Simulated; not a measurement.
# LiPt2: the cost of one run

Program: an electronic-structure code. Level of theory: DFT PBE, scalar-relativistic, plane waves, PAW. These are calculated values, not measurements.

### Step 1. The structure to begin with

Symmetry: P6/mmm, No. 191, hexagonal system. Conventional cell: a = 3.846 Å, b = 3.846 Å, c = 4.152 Å, α = 90.00°, β = 90.00°, γ = 120.00°. Li (site symmetry 6/mmm) is surrounded by 12 Pt at 3.04 Å. Pt (site symmetry -6m2) is surrounded by 3 Pt at 2.22 Å.

Structure file:

```cif
data_structure
_symmetry_space_group_name_H-M 'P6/mmm'
_symmetry_Int_Tables_number 191
_cell_length_a 3.8458
_cell_length_b 3.8458
_cell_length_c 4.1525
_cell_angle_alpha 90.000
_cell_angle_beta 90.000
_cell_angle_gamma 120.000
_cell_volume 53.19
loop_
_atom_site_label
_atom_site_type_symbol
_atom_site_symmetry_multiplicity
_atom_site_Wyckoff_symbol
_atom_site_fract_x
_atom_site_fract_y
_atom_site_fract_z
_atom_site_occupancy
Li1 Li 1 a 0.00000 0.00000 0.00000 1
Pt1 Pt 2 d 0.33333 0.66667 0.50000 1
```

This is candidate A: AlB2 type (P6/mmm, No. 191).

(A quick probe on a coarse mesh, which set the mesh and smearing, is not shown.)

### Step 3. A loose first relaxation (candidate A)

File input.yaml:

```yaml
crystal:
  lattice:
    - [3.8458124774, 0.0, 0.0]
    - [-1.9229062387, 3.3305713036, 0.0]
    - [0.0, 0.0, 4.1524553327]
  atoms:
    - { symbol: Li, position: [0.0, 0.0, 0.0] }
    - { symbol: Pt, position: [0.3333333333, 0.6666666667, 0.5] }
    - { symbol: Pt, position: [0.6666666667, 0.3333333333, 0.5] }
basis:
  ecutwfc: 420
kpoints:
  mp_grid: { grid: [6, 6, 4] }
hamiltonian:
  xc: pbe
scf:
  occupations: { method: gaussian, width: 0.1 }
  lower_state_search: "off"
output:
  forces: true
  stress: true
  eigenvalues: true
relax:
  adjacent_minimum: "off"
  f_tol: 0.04
  max_steps: 70
  cell: { stress_tol: 0.4 }
```

Launch:

```
$ dft run input.yaml --threads 1 --pin off --max-ram 2560MiB --backend cpu --events-out ev --progress --plain --runs-dir out
```

**Question.** How long does this run take on 1 thread of Arm Neoverse V1, shared host, and how much memory does it need?

About 25 s, with a peak of 0.31 GiB.
